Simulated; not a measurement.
Debugging vertical energies of changing the electron count of CH₄AlIS, SMILES S[CH2][AlH][I] (the Python package of the program (0.2.0)).

The script reads `ch4alis.xyz`:
```text
8

S    -0.16540    1.84840    0.49580
C     0.77560    0.37820    0.32540
Al   -0.45020   -1.19460    0.07820
I    -1.94890   -1.29150   -1.93160
H    -0.63570    1.84250   -0.87600
H     1.45740    0.48400   -0.54890
H     1.40970    0.24380    1.25040
H    -0.35050   -2.36790    1.15100
```

`ch4alis.py`:
```python
import dft as az

CUTOFF = 'def2-SVP'
XC = 'b3lyp'
DISPERSION = 'd3bj'


def single_point(molecule, charge=0, unpaired=0):
    calc = (
        molecule.calculation()
        .basis(CUTOFF)
        .functional(XC, dispersion=DISPERSION)
    )
    if charge:
        calc = calc.charge(charge)
    if unpaired:
        calc = calc.spin('collinear', total=unpaired)
    return calc.run(threads=1).report['free_energy_ev']

molecule = az.Crystal.molecule_from_extxyz('ch4alis.xyz')

parent = single_point(molecule, 0, 0)
cation = single_point(molecule, 1, 1)
print(f'E(N)   = {parent:.5f} eV')
print(f'E(N-1) = {cation:.5f} eV  (1 unpaired)')
print(f'vertical ionisation energy {cation - parent:.3f} eV')
```

```console
$ python ch4alis.py
Traceback (most recent call last):
  File "ch4alis.py", line 22, in <module>
    parent = single_point(molecule, 0, 0)
  File "ch4alis.py", line 11, in single_point
    .basis(CUTOFF)
     ~~~~~^^^^^^^^
  ...
dft.errors.InputError: .basis: cutoff (an energy: a number in eV, or e.g. 30 * az.Ry) is a number, got 'def2-SVP'
$ echo $?
1
```
(Library frames cut from the traceback.)

Why does it end like this?

The fault: the basis name must go under gaussian=. Mended:

```diff
--- before
+++ after
@@ -2,3 +2,3 @@
 
-CUTOFF = 'def2-SVP'
+BASIS = 'def2-SVP'
 XC = 'b3lyp'
@@ -10,3 +10,3 @@
         molecule.calculation()
-        .basis(CUTOFF)
+        .basis(gaussian=BASIS)
         .functional(XC, dispersion=DISPERSION)
```

After the fix:

```console
$ python ch4alis.py
E(N)   = -26634.26861 eV
E(N-1) = -26625.89303 eV  (1 unpaired)
vertical ionisation energy 8.376 eV
```

Reading the output:
- Total energies depend on the basis set; only differences at equal settings carry meaning.
- The geometry is a force-field or estimated start, not a minimum of this method, and the basis set is short of its limit. All parts are taken at fixed geometry, without zero-point energy. At an unrelaxed start these energies can be a whole eV from those at the minimum, and a small affinity can change sign.
- def2 sets replace the cores of elements past krypton by effective core potentials.
- b3lyp holds the VWN-RPA fit, as in Gaussian; the form of ORCA and Turbomole is b3lyp5.
- Timing: 30 s on 1 thread of Arm Neoverse N1, on a shared host, peak memory 0.37 GiB.

(Lines on the test bed's own set-up are left out of the output.)
